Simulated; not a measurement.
# YGaF4: further runs on a relaxed guess

Method: DFT PBE, scalar-relativistic, plane waves, PAW.

## (1) Starting point

The structure is orthorhombic, space group Cmmm (No. 65). Conventional cell: a = 7.887 Å, b = 8.381 Å, c = 3.593 Å, α = 90.00°, β = 90.00°, γ = 90.00°. Y (site symmetry mmm) is surrounded by 6 F at 2.15 to 2.24 Å. Around Ga (site symmetry mmm) lie 6 F at 2.54 to 2.85 Å. Around F (site symmetry m2m) lie 2 Y at 2.24 Å and 1 Ga at 2.85 Å. F (site symmetry 2mm) is surrounded by 1 Y at 2.15 Å and 2 Ga at 2.54 Å.

Coordinates:

```cif
data_structure
_symmetry_space_group_name_H-M 'Cmmm'
_symmetry_Int_Tables_number 65
_cell_length_a 7.8867
_cell_length_b 8.3810
_cell_length_c 3.5926
_cell_angle_alpha 90.000
_cell_angle_beta 90.000
_cell_angle_gamma 90.000
_cell_volume 237.47
loop_
_atom_site_label
_atom_site_type_symbol
_atom_site_symmetry_multiplicity
_atom_site_Wyckoff_symbol
_atom_site_fract_x
_atom_site_fract_y
_atom_site_fract_z
_atom_site_occupancy
Y1 Y 2 c 0.50000 0.00000 0.50000 1
Ga1 Ga 2 a 0.00000 0.00000 0.00000 1
F1 F 4 i 0.50000 0.84009 0.00000 1
F2 F 4 h 0.77208 0.00000 0.50000 1
```

It is the end of an earlier relaxation with the same method, from an invented guess; it needn't be the stable form of this composition. At a tolerance of 0.02 Å it has space group Cmmm (No. 65); it has 19.79 Å³/atom, an uncorrected energy of -3.17 eV/atom over the elements.

## (2) Static run: bands, density of states and charges

input.yaml

```yaml
crystal:
  lattice:
    - [3.9433413774, -4.1905194013, 0.0]
    - [3.9433413774, 4.1905194013, 0.0]
    - [0.0, 0.0, 3.5925963826]
  atoms:
    - { symbol: "Y", position: [0.5, 0.5, 0.5] }
    - { symbol: Ga, position: [0.0, 0.0, 0.0] }
    - { symbol: F, position: [0.6599116232, 0.3400883768, 0.0] }
    - { symbol: F, position: [0.3400883768, 0.6599116232, 0.0] }
    - { symbol: F, position: [0.7720811647, 0.7720811647, 0.5] }
    - { symbol: F, position: [0.2279188353, 0.2279188353, 0.5] }
basis:
  ecutwfc: 420
kpoints:
  mp_grid: { grid: [4, 4, 6] }
  band_path:
    path:
      - [[0.0, 0.0, 0.0], [-0.5, 0.5, 0.0], [-0.47137728, 0.52862272, 0.0]]
      - [[0.47137728, 0.47137728, 0.0], [0.0, 0.0, 0.0], [0.0, 0.0, 0.5], [0.47137728, 0.47137728, 0.5]]
      - [[-0.47137728, 0.52862272, 0.5], [-0.5, 0.5, 0.5], [-0.5, 0.5, 0.0]]
      - [[0.0, 0.0, 0.0], [0.0, 0.5, 0.0], [0.0, 0.5, 0.5], [0.0, 0.0, 0.5], [-0.5, 0.5, 0.5]]
    npoints: 14
hamiltonian:
  xc: pbe
scf:
  occupations: { method: gaussian, width: 0.02 }
  n_extra_bands: 15
output:
  forces: true
  stress: true
  eigenvalues: true
  populations: true
  dos: { projected: true, de: 0.02, nscf_kmesh: { grid: [6, 6, 9] } }
  bader: true
  write_density: true
  write_potential: true
  elf: true
  volumetric_format: npy
```

Launch:

```bash
dft run input.yaml --threads 1 --pin off --max-ram 2560MiB --backend cpu --events-out ev --progress --plain --runs-dir out
```

**Question.** How long does this run take on 1 thread of Intel Xeon at 2.50GHz (Skylake/Cascade Lake), shared host, and how much memory does it need?

About 3.1 min, with a peak of 0.65 GiB.
